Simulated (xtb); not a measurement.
# [B2Si2NH10]− (SMILES [BH3-]BN([SiH3])[SiH3]) at GFN0-xTB

What is the vertical singlet–triplet gap of [B2Si2NH10]− at GFN0-xTB? 

Program for the calculation: xtb 6.7.1.

4 further runs of the same task are left out: 4 set aside as unsound or not needed.

## Step 1: Starting point

[B2Si2NH10]−: 15 atoms, total charge -1, spin state singlet. SMILES: `[BH3-]BN([SiH3])[SiH3]`. The shape is that of a GFN2-xTB optimisation. This is one conformer, not always the lowest.

Bond lengths: B1–B2 1.670 Å, B2–N3 1.466 Å, N3–Si4 1.722 Å, N3–Si5 1.737 Å, B1–H6 1.248 Å, B1–H7 1.230 Å, B1–H8 1.230 Å, B2–H9 1.207 Å, Si4–H10 1.475 Å, Si4–H11 1.475 Å, Si4–H12 1.476 Å, Si5–H13 1.466 Å, Si5–H14 1.492 Å, Si5–H15 1.465 Å. Some angles: B1–B2–N3 122.3°, B2–N3–Si4 116.3°, B2–N3–Si5 120.0°, Si4–N3–Si5 123.7°, B1–B2–H9 126.3°, N3–B2–H9 111.5°, B2–B1–H6 111.5°, B2–B1–H7 112.5°, B2–B1–H8 111.7°, N3–Si4–H10 112.3°.

## Step 2: Energy and forces at GFN0-xTB

File xtb.inp:

```
$chrg -1
$spin 0
$end
```

File input.xyz:

```xyz
15

B     -1.13928000     1.51123000     1.27250000
B     -1.13995000     0.20538000     0.23147000
N      0.09840000    -0.37038000    -0.30262000
Si    -0.07860000    -1.72604000    -1.34901000
Si     1.63352000     0.31370000     0.13629000
H      0.02241000     1.86561000     1.56114000
H     -1.71821000     1.26875000     2.33088000
H     -1.69834000     2.48815000     0.77632000
H     -2.11268000    -0.37838000    -0.18158000
H     -0.84318000    -1.39720000    -2.56722000
H      1.22920000    -2.22732000    -1.81270000
H     -0.73490000    -2.86663000    -0.68153000
H      1.99792000     0.11602000     1.54233000
H      2.64462000    -0.48586000    -0.61431000
H      1.83904000     1.68298000    -0.34196000
```

Launch:

```bash
$ xtb input.xyz --grad --gfn 0 -I xtb.inp --parallel 1 > run.log
```

Standard output, shortened:

```text
* xtb version 6.7.1
[...]
          :  # basis functions                  52          :
[...]
          :  # electrons                        30          :
[...]
 Zeroth order Hamiltonian       ...        0 min,  0.001 sec ( 10.689%)
[...]
         ::                     SUMMARY                     ::
         :::::::::::::::::::::::::::::::::::::::::::::::::::::
         :: total energy             -16.351173243793 Eh    ::
         :: gradient norm              0.062143763918 Eh/a0 ::
         :: HOMO-LUMO gap              3.773092505369 eV    ::
         ::.................................................::
         :: H0 energy                -15.217614166220 Eh    ::
         :: repulsion energy           0.155175069370 Eh    ::
         :: electrostat energy        -1.271967670248 Eh    ::
         :: -> Gsolv                   0.000000000000 Eh    ::
         ::    -> Gsasa                0.000000000000 Eh    ::
         ::    -> Gshift               0.000000000000 Eh    ::
         :: dispersion energy         -0.005358984270 Eh    ::
         :: short-range corr.         -0.011407492426 Eh    ::
         :: add. restraining           0.000000000000 Eh    ::
         :: total charge              -1.000000000000 e     ::
         :::::::::::::::::::::::::::::::::::::::::::::::::::::
[...]
        15        2.0000           -0.3906417             -10.6299 (HOMO)
        16                         -0.2519831              -6.8568 (LUMO)
[...]
     #   Z          covCN         q      C6AA      α(0)
     1   5 B        3.667    -0.218    40.870    10.245
     2   5 B        2.862     0.052    35.057     9.643
     3   7 N        2.478    -0.914    46.690    10.226
     4  14 Si       3.799     0.627   132.876    21.286
     5  14 Si       3.760     0.631   132.788    21.285
     6   1 H        0.893     0.016     2.807     2.622
     7   1 H        0.908    -0.020     3.432     2.898
     8   1 H        0.908    -0.017     3.374     2.873
     9   1 H        0.923    -0.001     3.068     2.739
    10   1 H        0.915    -0.196    10.530     5.076
    11   1 H        0.915    -0.195    10.417     5.048
    12   1 H        0.915    -0.196    10.519     5.073
    13   1 H        0.918    -0.193    10.324     5.025
    14   1 H        0.909    -0.183     9.646     4.859
[...]
     #   Z sym  total        # sym  WBO       # sym  WBO       # sym  WBO
 ---------------------------------------------------------------------------
     1   5 B    3.534 --     2 B    0.990     7 H    0.844     8 H    0.843
                             6 H    0.791
     2   5 B    2.941 --     1 B    0.990     3 N    0.972     9 H    0.860
     3   7 N    2.950 --     2 B    0.972     4 Si   0.963     5 Si   0.960
     4  14 Si   3.807 --     3 N    0.963    10 H    0.894    12 H    0.894
                            11 H    0.880
     5  14 Si   3.842 --     3 N    0.960    15 H    0.898    13 H    0.898
                            14 H    0.867
     6   1 H    0.854 --     1 B    0.791
     7   1 H    0.861 --     1 B    0.844
     8   1 H    0.862 --     1 B    0.843
     9   1 H    0.904 --     2 B    0.860
    10   1 H    0.905 --     4 Si   0.894
[...]
          | TOTAL ENERGY              -16.351173243793 Eh   |
          | GRADIENT NORM               0.062143763918 Eh/α |
          | HOMO-LUMO GAP               3.773092505369 eV   |
           -------------------------------------------------
[...]
```

Standard error:

```text
normal termination of xtb
```

Run time: 0.048 s. Hardware: 1 thread of Intel Xeon Platinum 8259CL at 2.50GHz (Skylake/Cascade Lake), shared host.

## Step 3: The triplet, same level

File input.xyz:

```xyz
15

B     -1.13928     1.51123     1.27250
B     -1.13995     0.20538     0.23147
N      0.09840    -0.37038    -0.30262
Si    -0.07860    -1.72604    -1.34901
Si     1.63352     0.31370     0.13629
H      0.02241     1.86561     1.56114
H     -1.71821     1.26875     2.33088
H     -1.69834     2.48815     0.77632
H     -2.11268    -0.37838    -0.18158
H     -0.84318    -1.39720    -2.56722
H      1.22920    -2.22732    -1.81270
H     -0.73490    -2.86663    -0.68153
H      1.99792     0.11602     1.54233
H      2.64462    -0.48586    -0.61431
H      1.83904     1.68298    -0.34196
```

Launch:

```bash
$ xtb input.xyz --grad --gfn 0 -c -1 -u 2 > input.out
```

Standard output, shortened:

```text
* xtb version 6.7.1
[...]
          :  # basis functions                  52          :
[...]
          :  # electrons                        30          :
[...]
 Zeroth order Hamiltonian       ...        0 min,  0.001 sec ( 10.525%)
[...]
         ::                     SUMMARY                     ::
         :::::::::::::::::::::::::::::::::::::::::::::::::::::
         :: total energy             -16.212571844386 Eh    ::
         :: gradient norm              0.083569070378 Eh/a0 ::
         :: HOMO-LUMO gap              0.180345042712 eV    ::
         ::.................................................::
         :: H0 energy                -15.079012766813 Eh    ::
         :: repulsion energy           0.155175069370 Eh    ::
         :: electrostat energy        -1.271967670248 Eh    ::
         :: -> Gsolv                   0.000000000000 Eh    ::
         ::    -> Gsasa                0.000000000000 Eh    ::
         ::    -> Gshift               0.000000000000 Eh    ::
         :: dispersion energy         -0.005358984270 Eh    ::
         :: short-range corr.         -0.011407492426 Eh    ::
         :: add. restraining           0.000000000000 Eh    ::
         :: total charge              -1.000000000000 e     ::
         :::::::::::::::::::::::::::::::::::::::::::::::::::::
[...]
        16        0.9703           -0.2519831              -6.8568 (HOMO)
        17        0.0297           -0.2453556              -6.6765 (LUMO)
[...]
          | TOTAL ENERGY              -16.212571844386 Eh   |
          | GRADIENT NORM               0.083569070378 Eh/α |
          | HOMO-LUMO GAP               0.180345042712 eV   |
           -------------------------------------------------
[...]
```

Standard error:

```text
normal termination of xtb
```

It took 0.047 s on 1 thread of Intel Xeon Platinum 8259CL at 2.50GHz (Skylake/Cascade Lake), shared host.

## Step 4: Results

Level: GFN0-xTB.

```
                                        quantity          value
                           singlet: total energy   -16.35117 Eh
                            singlet: HOMO energy      -10.63 eV
                            singlet: LUMO energy       -6.86 eV
                          singlet: HOMO–LUMO gap        3.77 eV
                      singlet: dispersion energy  -14.07 kJ/mol
               singlet: largest force on an atom     1.832 eV/Å
         singlet: mean polarisability (D4 model)    113.9 bohr³
                           triplet: total energy   -16.21257 Eh
            triplet: HOMO energy (partly filled)       -6.86 eV
                            triplet: LUMO energy       -6.68 eV
                      triplet: dispersion energy  -14.07 kJ/mol
               triplet: largest force on an atom     2.298 eV/Å
         triplet: mean polarisability (D4 model)    113.9 bohr³
vertical energy of the triplet above the singlet       3.772 eV
```

The method runs without spin polarisation, so open shells lack the exchange term that lowers high spin: such gaps come out too high and can have the wrong sign. The largest force (singlet) is 1.83 eV/Å: the shape isn't a stationary point for this species at this level. At this shape the triplet lies 3.77 eV (87 kcal/mol) above the singlet. For an anion a state so high probably lies above electron detachment.
